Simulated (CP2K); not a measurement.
# CH2FNOSn (SMILES O=C=[N][SnH2][F]): levels of theory compared

Wanted: a comparison of 3 runs (AM1, PM3, PM6) of CH2FNOSn. 

The results are computed with CP2K 2026.2.

2 further runs of the same task are left out: 2 set aside as unsound or not needed. Runs told in other sessions of the task aren't counted.

### Step 1. The system as given

CH2FNOSn has 7 atoms, charge 0, and is taken as a singlet. SMILES: `O=C=[N][SnH2][F]`. One bond was lengthened or shortened from a relaxed shape.

Bond lengths: O1–C2 1.165 Å, C2–N3 1.203 Å, N3–Sn4 2.002 Å, Sn4–F5 2.202 Å, Sn4–H6 1.690 Å, Sn4–H7 1.694 Å. Angles: O1–C2–N3 176.3°, C2–N3–Sn4 138.7°, N3–Sn4–F5 104.6°, N3–Sn4–H6 107.3°, N3–Sn4–H7 109.3°, F5–Sn4–H6 107.1°, F5–Sn4–H7 106.4°, H6–Sn4–H7 120.9°.

### Step 2. The energy at AM1 (run 1)

Contents of mol.inp:

```
&GLOBAL
 PROJECT mol
 RUN_TYPE ENERGY
 PRINT_LEVEL MEDIUM
&END GLOBAL

&FORCE_EVAL
 METHOD QS
 &DFT
  CHARGE 0
  MULTIPLICITY 1
  &QS
   METHOD AM1
   EPS_DEFAULT 1.0E-10
   &SE
    &COULOMB
     CUTOFF [angstrom] 50
     RC_RANGE [angstrom] 0
    &END COULOMB
    &EXCHANGE
     CUTOFF [angstrom] 50
     RC_RANGE [angstrom] 0
    &END EXCHANGE
   &END SE
  &END QS
  &POISSON
   PERIODIC NONE
   POISSON_SOLVER ANALYTIC
  &END POISSON
  &SCF
   SCF_GUESS ATOMIC
   EPS_SCF 1.0E-06
   MAX_SCF 40
   &OT ON
    MINIMIZER DIIS
    PRECONDITIONER FULL_ALL
   &END OT
   &OUTER_SCF
    EPS_SCF 1.0E-06
    MAX_SCF 5
   &END OUTER_SCF
  &END SCF
  &PRINT
   &MOMENTS
    PERIODIC F
    REFERENCE COM
    MAX_MOMENT 1
   &END MOMENTS
   &MO_CUBES
    NLUMO 3
    NHOMO -1
    WRITE_CUBE F
   &END MO_CUBES
   &HIRSHFELD OFF
   &END HIRSHFELD
  &END PRINT
 &END DFT
 &SUBSYS
  &CELL
   ABC [angstrom] 10.8 12.6 11.1
   PERIODIC NONE
  &END CELL
  &COORD
   O     -0.066518    -2.941063    -0.700799
   C      0.033682    -1.978563    -0.052999
   N      0.134282    -1.029963     0.680201
   Sn     0.312582     0.959837     0.549301
   F     -0.877100     1.510000    -1.220100
   H     -0.463418     1.624337     1.896001
   H      1.918982     1.356737     0.187601
  &END COORD
  &TOPOLOGY
   &CENTER_COORDINATES
   &END CENTER_COORDINATES
  &END TOPOLOGY
 &END SUBSYS
&END FORCE_EVAL
```

The run is started by

```bash
$ OMP_NUM_THREADS=1 cp2k.psmp mol.inp > mol.out
```

Log:

```text
CP2K| version string:                                       CP2K version 2026.2
[...]
 GLOBAL| Method name                                                        CP2K
[...]
 GLOBAL| Run type                                                         ENERGY
[...]
                             - Atoms:                                          7
[...]
                             - Spherical basis functions:                     22
[...]
 Number of electrons:                                                         28
[...]
     1 OT DIIS     0.15E+00    0.0     0.38403221       -40.6304563278 -4.06E+01
[...]
     8 OT DIIS     0.15E+00    0.0     0.00000085       -45.8939258679 -2.92E-10
  *** SCF run converged in     8 steps ***
  Core-core repulsion energy [eV]:                           1641.67799396830378
  Core Hamiltonian energy [eV]:                             -2071.80918672799544
  Two-electron integral energy [eV]:                        -1637.41208143003541
  Electronic energy [eV]:                                   -2890.51522744301292
  Total energy [eV]:                                        -1248.83723347470959
  Atomic reference energy [eV]:                              1248.45735375926847
  Heat of formation [kcal/mol]:                                -8.76023504237083
[...]
 SE_DIPOLE| Moment [Debye]         -2.22731087      -2.57262962      -2.81396321
 SE_DIPOLE| Derivative [a.u.]       0.00000000       0.00000000       0.00000000
 *** WARNING in qs_scf_post_se.F:140 :: Printing of MO cube files not ***
 *** implemented for Semi-Empirical method.                           ***
 ENERGY| Total FORCE_EVAL ( QS ) energy [hartree]            -45.893925867861199
[...]
```

It took 1.1 s on 1 thread of AMD EPYC 9R45 (Zen 5), shared host; peak memory 0.19 GiB.

### Step 3. The energy at PM3 (run 2)

Contents of run.inp:

```
&GLOBAL
  PROJECT_NAME run
  RUN_TYPE ENERGY
  PRINT_LEVEL MEDIUM
&END GLOBAL
&FORCE_EVAL
  METHOD QUICKSTEP
  &DFT
    CHARGE 0
    MULTIPLICITY 1
    &QS
      METHOD PM3
      EPS_DEFAULT 1.0E-10
      &SE
        &COULOMB
          CUTOFF [angstrom] 50
          RC_RANGE [angstrom] 0
        &END COULOMB
        &EXCHANGE
          CUTOFF [angstrom] 50
          RC_RANGE [angstrom] 0
        &END EXCHANGE
      &END SE
    &END QS
    &POISSON
      PERIODIC NONE
      POISSON_SOLVER ANALYTIC
    &END POISSON
    &SCF
      SCF_GUESS ATOMIC
      EPS_SCF 1.0E-06
      MAX_SCF 80
      ADDED_MOS 4
      &DIAGONALIZATION
        ALGORITHM STANDARD
      &END DIAGONALIZATION
      &MIXING
        METHOD DIRECT_P_MIXING
        ALPHA 0.4
      &END MIXING
    &END SCF
    &PRINT
      &MOMENTS
        PERIODIC F
        REFERENCE COM
        MAX_MOMENT 1
      &END MOMENTS
      &MO ON
        ENERGIES T
        OCCUPATION_NUMBERS T
        NDIGITS 6
        &EACH
          QS_SCF 0
        &END EACH
        ADD_LAST NUMERIC
      &END MO
      &HIRSHFELD OFF
      &END HIRSHFELD
    &END PRINT
  &END DFT
  &SUBSYS
    &CELL
      ABC [angstrom] 12.8 14.6 13.1
      PERIODIC NONE
    &END CELL
    &COORD
      UNIT bohr
      O     -0.1257008    -5.5578036    -1.3243182
      C      0.0636498    -3.7389422    -0.1001536
      N      0.2537562    -1.9463480     1.2853936
      Sn     0.5906944     1.8138291     1.0380284
      F     -1.6574788     2.8534864    -2.3056548
      H     -0.8757331     3.0695521     3.5829226
      H      3.6263504     2.5638614     0.3545145
    &END COORD
    &TOPOLOGY
      &CENTER_COORDINATES
      &END CENTER_COORDINATES
    &END TOPOLOGY
  &END SUBSYS
&END FORCE_EVAL
```

The run is started by

```bash
$ OMP_NUM_THREADS=1 cp2k.psmp -i run.inp -o run.out
```

Log:

```text
CP2K| version string:                                       CP2K version 2026.2
[...]
 GLOBAL| Method name                                                        CP2K
[...]
 GLOBAL| Run type                                                         ENERGY
[...]
                             - Atoms:                                          7
[...]
                             - Spherical basis functions:                     22
[...]
 Number of electrons:                                                         28
[...]
     1 P_Mix/Diag. 0.40E+00    0.0     0.77297080       -36.2463005266 -3.62E+01
[...]
    18 DIIS/Diag.  0.21E-06    0.0     0.00000036       -41.3650037375 -5.51E-12
  *** SCF run converged in    18 steps ***
  Core-core repulsion energy [eV]:                           1609.65304115349227
  Core Hamiltonian energy [eV]:                             -1877.30360647421594
  Two-electron integral energy [eV]:                        -1715.89685921400633
  Electronic energy [eV]:                                   -2735.25203608121910
  Total energy [eV]:                                        -1125.59899492772684
  Atomic reference energy [eV]:                              1124.09959475926803
  Heat of formation [kcal/mol]:                               -34.57699204342888
[...]
 SE_DIPOLE| Moment [Debye]         -2.05291965      -1.70600997      -2.55889581
 SE_DIPOLE| Derivative [a.u.]       0.00000000       0.00000000       0.00000000
 ENERGY| Total FORCE_EVAL ( QS ) energy [hartree]            -41.365003737453272
[...]
```

Wall time 0.8 s (1 thread of AMD EPYC 9R45 (Zen 5), shared host); peak memory 0.19 GiB.

### Step 4. The energy at PM6 (run 3)

Contents of job.inp:

```
&GLOBAL
 PROJECT_NAME job
 RUN_TYPE ENERGY
 PRINT_LEVEL MEDIUM
&END GLOBAL

&FORCE_EVAL
 METHOD QUICKSTEP
 &DFT
  CHARGE 0
  MULTIPLICITY 1
  &QS
   METHOD PM6
   EPS_DEFAULT 1.0E-10
   &SE
    &COULOMB
     CUTOFF [angstrom] 50
     RC_RANGE [angstrom] 0
    &END COULOMB
    &EXCHANGE
     CUTOFF [angstrom] 50
     RC_RANGE [angstrom] 0
    &END EXCHANGE
   &END SE
  &END QS
  # no periodic images
  &POISSON
   PERIODIC NONE
   POISSON_SOLVER ANALYTIC
  &END POISSON
  # self-consistent field
  &SCF
   SCF_GUESS ATOMIC
   EPS_SCF 1.0E-06
   MAX_SCF 40
   &OT ON
    MINIMIZER DIIS
    PRECONDITIONER FULL_ALL
   &END OT
   &OUTER_SCF
    EPS_SCF 1.0E-06
    MAX_SCF 8
   &END OUTER_SCF
  &END SCF
  &PRINT
   &MOMENTS
    PERIODIC F
    REFERENCE COM
    MAX_MOMENT 1
   &END MOMENTS
   &MO_CUBES
    NLUMO 1
    NHOMO -1
    WRITE_CUBE F
   &END MO_CUBES
   &HIRSHFELD OFF
   &END HIRSHFELD
  &END PRINT
 &END DFT
 # structure
 &SUBSYS
  # vacuum box
  &CELL
   ABC [angstrom] 10.8 12.6 11.1
   PERIODIC NONE
  &END CELL
  &COORD
   UNIT bohr
   O     -0.1257008    -5.5578036    -1.3243182
   C      0.0636498    -3.7389422    -0.1001536
   N      0.2537562    -1.9463480     1.2853936
   Sn     0.5906944     1.8138291     1.0380284
   F     -1.6574788     2.8534864    -2.3056548
   H     -0.8757331     3.0695521     3.5829226
   H      3.6263504     2.5638614     0.3545145
  &END COORD
  &TOPOLOGY
   &CENTER_COORDINATES
   &END CENTER_COORDINATES
  &END TOPOLOGY
 &END SUBSYS
&END FORCE_EVAL
```

The run is started by

```bash
$ OMP_NUM_THREADS=1 cp2k.psmp -i job.inp -o job.out
```

Log:

```text
CP2K| version string:                                       CP2K version 2026.2
[...]
 GLOBAL| Method name                                                        CP2K
[...]
 GLOBAL| Run type                                                         ENERGY
[...]
                             - Atoms:                                          7
[...]
                             - Spherical basis functions:                     22
[...]
 Number of electrons:                                                         28
[...]
     1 OT DIIS     0.15E+00    0.0     0.36253173       -37.7514595959 -3.78E+01
[...]
     7 OT DIIS     0.15E+00    0.0     0.00000085       -42.8194599043 -4.64E-10
  *** SCF run converged in     7 steps ***
  Core-core repulsion energy [eV]:                           1601.79552600928923
  Core Hamiltonian energy [eV]:                             -1948.15292083246754
  Two-electron integral energy [eV]:                        -1637.63873032370248
  Electronic energy [eV]:                                   -2766.97228599431855
  Total energy [eV]:                                        -1165.17675998502955
  Atomic reference energy [eV]:                              1162.63326175926841
  Heat of formation [kcal/mol]:                               -58.65446714269632
[...]
 SE_DIPOLE| Moment [Debye]         -3.07639270      -2.73762195      -3.85757273
 SE_DIPOLE| Derivative [a.u.]       0.00000000       0.00000000       0.00000000
 *** WARNING in qs_scf_post_se.F:140 :: Printing of MO cube files not ***
 *** implemented for Semi-Empirical method.                           ***
 ENERGY| Total FORCE_EVAL ( QS ) energy [hartree]            -42.819459904252263
[...]
```

Wall time 1 s (1 thread of AMD EPYC 9R45 (Zen 5), shared host); peak memory 0.19 GiB.

### Step 5. The series

| run | level | iteration cap | solver | energy (Eh) | dipole moment (D) | heat of formation (kcal/mol) | wall time |
| --- | --- | --- | --- | --- | --- | --- | --- |
| 1 | AM1 | 40 | OT | -45.893926 | 4.42 | -8.8 | 1.1 s |
| 2 | PM3 | 80 | DIAG | -41.365004 | 3.70 | -34.6 | 0.8 s |
| 3 | PM6 | 40 | OT | -42.819460 | 5.64 | -58.7 | 1 s |

### Step 6. Results

| quantity | value |
| --- | --- |
| run 3: total energy | -42.81946 Eh |
| run 3: dipole moment | 5.64 D |
| run 3: heat of formation | -58.7 kcal/mol |

In words: The dipole moment (its size) runs from 3.70 D (PM3) to 5.64 D (PM6). Force-field and semi-empirical energies have zeros of their own, so their totals don't compare. All runs together took 2.9 s, the longest 1.1 s.
